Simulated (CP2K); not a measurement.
**GFN1-xTB run of C4H10Si (SMILES C=C(C)C[SiH3])**

What is the vertical electron affinity of C4H10Si at GFN1-xTB? 

The calculation is run with CP2K 2026.2.

4 further runs of the same task are left out: 4 set aside as unsound or not needed.

## Step 1: Starting point

The species is C4H10Si (15 atoms), meant as a singlet with charge 0. SMILES: `C=C(C)C[SiH3]`. The shape comes from a force field and isn't a relaxed structure. This is one conformer, not always the lowest.

Bond lengths: C1–C2 1.317 Å, C2–C3 1.487 Å, C2–C4 1.476 Å, C4–Si5 1.945 Å, C1–H6 1.104 Å, C1–H7 1.107 Å, C3–H8 1.037 Å, C3–H9 1.150 Å, C3–H10 1.119 Å, C4–H11 1.065 Å, C4–H12 1.077 Å, Si5–H13 1.490 Å, Si5–H14 1.462 Å, Si5–H15 1.477 Å. Some angles: C1–C2–C3 120.8°, C1–C2–C4 121.5°, C3–C2–C4 117.2°, C2–C4–Si5 114.8°, C2–C1–H6 124.4°, C2–C1–H7 122.5°, C2–C3–H8 114.2°, C2–C3–H9 113.6°, C2–C3–H10 111.6°, C2–C4–H11 113.0°.

## Step 2: A single-point energy at GFN1-xTB

File molecule.xyz:

```xyz
15

C      1.048600     1.567000    -0.553500
C      0.650600     0.446200     0.011800
C      0.930700     0.176800     1.446900
C      0.072900    -0.655400    -0.782100
Si    -1.824800    -0.965100    -0.487900
H      1.490700     2.418300    -0.006300
H      0.829300     1.811200    -1.611100
H      0.082100     0.045500     2.028100
H      1.517200     1.018100     1.967200
H      1.582700    -0.723200     1.577000
H      0.111100    -0.476600    -1.831600
H      0.562800    -1.590100    -0.566400
H     -2.116900    -1.282400     0.938800
H     -2.332400    -2.074400    -1.293300
H     -2.626600     0.233200    -0.808400
```

File run.inp:

```
&GLOBAL
  PROJECT run
  RUN_TYPE ENERGY
  PRINT_LEVEL MEDIUM
&END GLOBAL
&FORCE_EVAL
  METHOD QS
  &DFT
    &QS
      METHOD XTB
      EPS_DEFAULT 1.0E-10
      &XTB
        GFN_TYPE TBLITE
        &TBLITE
          METHOD GFN1
        &END TBLITE
        CHECK_ATOMIC_CHARGES F
      &END XTB
    &END QS
    &POISSON
      PERIODIC NONE
      POISSON_SOLVER ANALYTIC
    &END POISSON
    &SCF
      SCF_GUESS ATOMIC
      EPS_SCF 1.0E-07
      MAX_SCF 150
      ADDED_MOS 2
      &DIAGONALIZATION
        ALGORITHM STANDARD
      &END DIAGONALIZATION
      &MIXING
        METHOD DIRECT_P_MIXING
        ALPHA 0.4
      &END MIXING
      &SMEAR ON
        METHOD FERMI_DIRAC
        ELECTRONIC_TEMPERATURE [K] 300
      &END SMEAR
    &END SCF
    &PRINT
      &MOMENTS
        PERIODIC F
        REFERENCE COM
        MAX_MOMENT 1
      &END MOMENTS
      &MO ON
        ENERGIES T
        OCCUPATION_NUMBERS T
        NDIGITS 6
        &EACH
          QS_SCF 0
        &END EACH
        ADD_LAST NUMERIC
      &END MO
      &HIRSHFELD OFF
      &END HIRSHFELD
    &END PRINT
  &END DFT
  &SUBSYS
    &CELL
      ABC 12.2 12.5 11.9
      PERIODIC NONE
    &END CELL
    &TOPOLOGY
      COORD_FILE_NAME molecule.xyz
      COORD_FILE_FORMAT XYZ
      &CENTER_COORDINATES
      &END CENTER_COORDINATES
    &END TOPOLOGY
  &END SUBSYS
&END FORCE_EVAL
```

On the command line:

```console
$ OMP_NUM_THREADS=1 cp2k.psmp -i run.inp > run.out 2>&1
```

The program printed:

```text
CP2K| version string:                                       CP2K version 2026.2
 CP2K| Input file name                                                   run.inp

 GLOBAL| Basis set file name                                           BASIS_SET
 GLOBAL| Potential file name                                           POTENTIAL
 GLOBAL| Coordinate file name                                       molecule.xyz
 GLOBAL| Method name                                                        CP2K
 GLOBAL| Project name                                                        run
 GLOBAL| Run type                                                         ENERGY
 GLOBAL| FFT library                                                       FFTW3
 GLOBAL| Diagonalization library                                       ScaLAPACK
 GLOBAL| Global print level                                               MEDIUM
 GLOBAL| Total number of message passing processes                             1
 GLOBAL| Number of threads for this process                                    1
 GLOBAL| CPU model name                          Intel(R) Xeon(R) Platinum 8488C

 CELL| Volume [angstrom^3]:                                          1814.750000
 CELL| Vector a [angstrom]:      12.200     0.000     0.000   |a| =    12.200000
 CELL| Vector b [angstrom]:       0.000    12.500     0.000   |b| =    12.500000
 CELL| Vector c [angstrom]:       0.000     0.000    11.900   |c| =    11.900000
 CELL| Angle (b,c), alpha [degree]:                                    90.000000
 CELL| Angle (a,c), beta  [degree]:                                    90.000000
 CELL| Angle (a,b), gamma [degree]:                                    90.000000
 CELL| Numerically orthorhombic:                                             YES
 CELL| Periodicity                                                          NONE

 GENERATE|  Preliminary Number of Bonds generated:                             0
 GENERATE|  Achieved consistency in connectivity generation.

                  #####   #####        #     #   #     #       #
                 #     # #     #      #    ##### #     #   # #####  ####
                 #     # #           #       #   ###   #       #   #    #
                 #     #  #####     #        #   #  #  #   #   #   ######
                 #   # #       #   #         #   #   # #   #   #   #
                 #    #  #     #  #          #   #  #  # # #   #    #   #
                  #### #  #####  #           #   ###   ##  #   #     ###

                                   GFN1-xTB
                                 Version 0.0

 xTB| Parameter file                                             xTB1_parameters
 xTB| Basis expansion STO-NG                                                   6
 xTB| Basis expansion STO-NG for Hydrogen                                      4
 xTB| Repulsive pair potential accuracy                               0.1000E-09
 xTB| Repulsive enhancement factor                                      0.000000
 xTB| Halogen interaction potential                                            T
 xTB| Halogen interaction potential cutoff radius                         20.000
 xTB| Nonbonded interactions                                                   F
 xTB| vdW potential type:                                              DFTD3(BJ)
 xTB| D3 Dispersion: Parameter                                         dftd3.dat
 xTB| Huckel constants ks kp kd                        1.850     2.250     2.000
 xTB| Huckel constants ksp k2sh                                  2.080     2.850
 xTB| Mataga-Nishimoto exponent                                            2.000
 xTB| Repulsion potential exponent                                         1.500
 xTB| Coordination number scaling kcn(s) kcn(p) kc     0.006    -0.003    -0.005
 xTB| Electronegativity scaling                                           -0.007
 xTB| Halogen potential scaling kxr kx2                          1.300     0.440
 xTB| SCC mixer:                                                       AUTO
 xTB| tblite accuracy:                                                 1.000E+00
 xTB| tblite SCC mixer damping:                                            0.400
 xTB| tblite SCC mixer iterations:                                           250
 xTB| tblite SCC mixer memory:                                               250
 xTB| tblite SCC mixer solver:                                         GVD
 xTB| tblite SCC mixer omega0:                                         1.000E-02
 xTB| tblite SCC mixer min weight:                                     1.000E+00
 xTB| tblite SCC mixer max weight:                                     1.000E+05
 xTB| tblite SCC mixer weight factor:                                  1.000E-02

 ATOMIC KIND INFORMATION

  1. Atomic kind: C                                     Number of atoms:       4

     Orbital Basis Set                                                 C _STO-6G

       Number of orbital shell sets:                                           2
       Number of orbital shells:                                               2
       Number of primitive Cartesian functions:                               12
       Number of Cartesian basis functions:                                    4
       Number of spherical basis functions:                                    4
       Norm type:                                                              3

     AE Potential information for                                         Carbon
       Gaussian exponent of the core charge distribution:               3.373250
       Electronic configuration (s p d ...):                       2   2   0   0

  2. Atomic kind: Si                                    Number of atoms:       1

     Orbital Basis Set                                                 Si_STO-6G

       Number of orbital shell sets:                                           3
       Number of orbital shells:                                               3
       Number of primitive Cartesian functions:                               16
       Number of Cartesian basis functions:                                   10
       Number of spherical basis functions:                                    9
       Norm type:                                                              3

     AE Potential information for                                        Silicon
       Gaussian exponent of the core charge distribution:               1.623245
       Electronic configuration (s p d ...):                       2   2   0   0

  3. Atomic kind: H                                     Number of atoms:      10

     Orbital Basis Set                                                 H _STO-7G

       Number of orbital shell sets:                                           2
       Number of orbital shells:                                               2
       Number of primitive Cartesian functions:                               11
       Number of Cartesian basis functions:                                    2
       Number of spherical basis functions:                                    2
       Norm type:                                                              3

     AE Potential information for                                       Hydrogen
       Gaussian exponent of the core charge distribution:              12.500000
       Electronic configuration (s p d ...):                       1   0   0   0

 MOLECULE KIND INFORMATION

 All atoms are their own molecule, skipping detailed information

 TOTAL NUMBERS AND MAXIMUM NUMBERS

  Total number of            - Atomic kinds:                                   3
                             - Atoms:                                         15
                             - Shell sets:                                    31
                             - Shells:                                        31
                             - Primitive Cartesian functions:                174
                             - Cartesian basis functions:                     46
                             - Spherical basis functions:                     45

  Maximum angular momentum of the orbital basis functions:                     2

 MODULE QUICKSTEP: ATOMIC COORDINATES IN ANGSTROM

   Atom Kind Element         X             Y             Z       Z(eff)     Mass
      1    1 C     6      7.670550      7.645050      5.298250   4.0000  12.0107
      2    1 C     6      7.272550      6.524250      5.863550   4.0000  12.0107
      3    1 C     6      7.552650      6.254850      7.298650   4.0000  12.0107
      4    1 C     6      6.694850      5.422650      5.069650   4.0000  12.0107
      5    2 Si   14      4.797150      5.112950      5.363850   4.0000  28.0855
      6    3 H     1      8.112650      8.496350      5.845450   1.0000   1.0079
[... 7 lines of this table left out ...]
     14    3 H     1      4.289550      4.003650      4.558450   1.0000   1.0079
     15    3 H     1      3.995350      6.311250      5.043350   1.0000   1.0079

 SCF PARAMETERS         Density guess:                                    ATOMIC
                        --------------------------------------------------------
                        max_scf:                                             150
                        max_scf_history:                                       0
                        max_diis:                                              4
                        --------------------------------------------------------
                        eps_scf:                                        1.00E-07
                        eps_scf_history:                                0.00E+00
                        eps_diis:                                       1.00E-01
                        eps_eigval:                                     1.00E-05
                        --------------------------------------------------------
                        level_shift [a.u.]:                             0.000000
                        added MOs                                        30    0
                        --------------------------------------------------------
                        Mixing method:                           DIRECT_P_MIXING
                        --------------------------------------------------------
                        Smear method:                                FERMI_DIRAC
                        Electronic temperature [K]:                        300.0
                        Electronic temperature [a.u.]:                  9.50E-04
                        Accuracy threshold:                             1.00E-10
                        --------------------------------------------------------
                        No outer SCF

 PW_GRID| Information for grid number                                          1
 PW_GRID| Cutoff [a.u.]                                                      1.0
 PW_GRID| spherical cutoff:                                                   NO
 PW_GRID|   Bounds   1             -6       5                Points:          12
 PW_GRID|   Bounds   2             -6       5                Points:          12
 PW_GRID|   Bounds   3             -6       5                Points:          12
 PW_GRID| Volume element (a.u.^3)   7.087         Volume (a.u.^3)     12246.5402
 PW_GRID| Grid span                                                    FULLSPACE

 POISSON| Solver                                                        ANALYTIC
 POISSON| Periodicity                                                       NONE

 Extrapolation method: initial_guess

 Number of electrons:                                                         30
 Number of occupied orbitals:                                                 15
 Number of molecular orbitals:                                                45

 Number of orbital functions:                                                 45
 Number of independent orbital functions:                                     45

 SCF WAVEFUNCTION OPTIMIZATION

  Step     Update method      Time    Convergence         Total energy    Change
  ------------------------------------------------------------------------------
     1 TBLite/Diag 0.40E+00    0.0     0.29146481       -15.6366346384 -1.56E+01
     2 TBLite/Diag 0.40E+00    0.0     0.19847507       -15.6706376722 -3.40E-02
     3 TBLite/Diag 0.40E+00    0.0     0.02255229       -15.6715468461 -9.09E-04
     4 TBLite/Diag 0.40E+00    0.0     0.00299915       -15.6715611279 -1.43E-05
     5 TBLite/Diag 0.40E+00    0.0     0.00092286       -15.6715622526 -1.12E-06
     6 TBLite/Diag 0.40E+00    0.0     0.00042932       -15.6715623972 -1.45E-07
     7 TBLite/Diag 0.40E+00    0.0     0.00013122       -15.6715624147 -1.75E-08
     8 TBLite/Diag 0.40E+00    0.0     0.00002509       -15.6715624157 -9.85E-10
     9 TBLite/Diag 0.40E+00    0.0     0.00000168       -15.6715624157 -3.42E-12
    10 TBLite/Diag 0.40E+00    0.0     0.00000066       -15.6715624157 -6.20E-13
    11 TBLite/Diag 0.40E+00    0.0     0.00000012       -15.6715624157 -2.13E-14
    12 TBLite/Diag 0.40E+00    0.0     0.00000007       -15.6715624157 -3.55E-15

  *** SCF run converged in    12 steps ***

  Core Hamiltonian energy:                                    -15.90530481531301
  Repulsive potential energy:                                   0.23484514694662
  Electrostatic energy:                                         0.00448713240424
  Self-consistent dispersion energy:                            0.00000000000000
  Non-self consistent dispersion energy:                       -0.00558987972517
  Correction for halogen bonding:                               0.00000000000000
  Electronic entropic energy:                                  -0.00000000000000
  Fermi energy:                                                -0.26570990301012

  Total energy:                                               -15.67156241568733
  Total energy (extrapolated to T->0):                        -15.67156241568733

 MULLIKEN POPULATION ANALYSIS

  # Atom   Element   Kind        Atomic population                    Net charge
       1     C          1                 4.124734                     -0.124734
       2     C          1                 3.953685                      0.046315
       3     C          1                 4.088383                     -0.088383
       4     C          1                 4.152383                     -0.152383
       5     Si         2                 3.749507                      0.250493
       6     H          3                 0.973340                      0.026660
[... 7 lines of this table left out ...]
      14     H          3                 1.067213                     -0.067213
      15     H          3                 1.068510                     -0.068510
 # Total charge                          30.000000                      0.000000

 TB_DIPOLE| Dipole type                                             non-periodic
 TB_DIPOLE| Ref. Point [Bohr]      12.08194436      11.28200961      10.79894382
 TB_DIPOLE| Moment [a.u.]           0.07965123      -0.23111401       0.04078490
 TB_DIPOLE| Moment [Debye]          0.20245321      -0.58743316       0.10366487
 TB_DIPOLE| Derivative [a.u.]       0.00000000       0.00000000       0.00000000

 MO| EIGENVALUES AND OCCUPATION NUMBERS
 MO|
 MO|  Index      Eigenvalue [a.u.]        Eigenvalue [eV]             Occupation
 MO|      1              -0.659353             -17.941898               2.000000
 MO|      2              -0.644568             -17.539592               2.000000
 MO|      3              -0.629069             -17.117840               2.000000
 MO|      4              -0.610851             -16.622088               2.000000
 MO|      5              -0.574595             -15.635520               2.000000
 MO|      6              -0.548332             -14.920885               2.000000
[... 37 lines of this table left out ...]
 MO|     44               1.318856              35.887910               0.000000
 MO|     45               1.382861              37.629552               0.000000
 MO| Sum:                                                              30.000000
 MO| E(Fermi):           -0.265710 a.u.         -7.230334 eV
 MO| Band gap:            0.177817 a.u.          4.838641 eV

 ENERGY| Total FORCE_EVAL ( QS ) energy [hartree]            -15.671562415687328

 MEMORY| Estimated peak process memory [MiB]                                 193

 -------------------------------------------------------------------------------
 ----                             MULTIGRID INFO                            ----
 -------------------------------------------------------------------------------
 total grid count     :          1560              cutoff [a.u.]            1.00

 -------------------------------------------------------------------------------
 -                                                                             -
 -                                T I M I N G                                  -
 -                                                                             -
 -------------------------------------------------------------------------------
 SUBROUTINE                       CALLS  ASD         SELF TIME        TOTAL TIME
                                MAXIMUM       AVERAGE  MAXIMUM  AVERAGE  MAXIMUM
 CP2K                                 1  1.0    0.003    0.003    0.037    0.037
 qs_energies                          1  2.0    0.000    0.000    0.027    0.027
 scf_env_do_scf                       1  3.0    0.000    0.000    0.023    0.023
 scf_env_do_scf_inner_loop           12  4.0    0.001    0.001    0.023    0.023
 qs_scf_new_mos                      12  5.0    0.000    0.000    0.020    0.020
 calculate_dm_sparse                 13  6.0    0.000    0.000    0.010    0.010
 cp_dbcsr_plus_fm_fm_t               13  7.0    0.000    0.000    0.010    0.010
 dbcsr_multiply_generic              13  8.0    0.000    0.000    0.007    0.007
 copy_dbcsr_to_fm                    25  6.4    0.000    0.000    0.005    0.005
 eigensolver                         13  6.0    0.000    0.000    0.005    0.005
 dbcsr_complete_redistribute         51  8.2    0.003    0.003    0.005    0.005
 qs_init_subsys                       1  2.0    0.002    0.002    0.004    0.004
 cp_fm_syevd                         13  7.0    0.000    0.000    0.004    0.004
 make_m2s                            26  9.0    0.000    0.000    0.004    0.004
 qs_diis_b_step                      11  6.0    0.000    0.000    0.003    0.003
 -------------------------------------------------------------------------------

 -------------------------------------------------------------------------------
```

Wall time 0.9 s (1 thread of Intel Xeon Platinum 8488C (Sapphire Rapids), shared host); peak memory 0.19 GiB.

(Continued in part 2 of 2.)
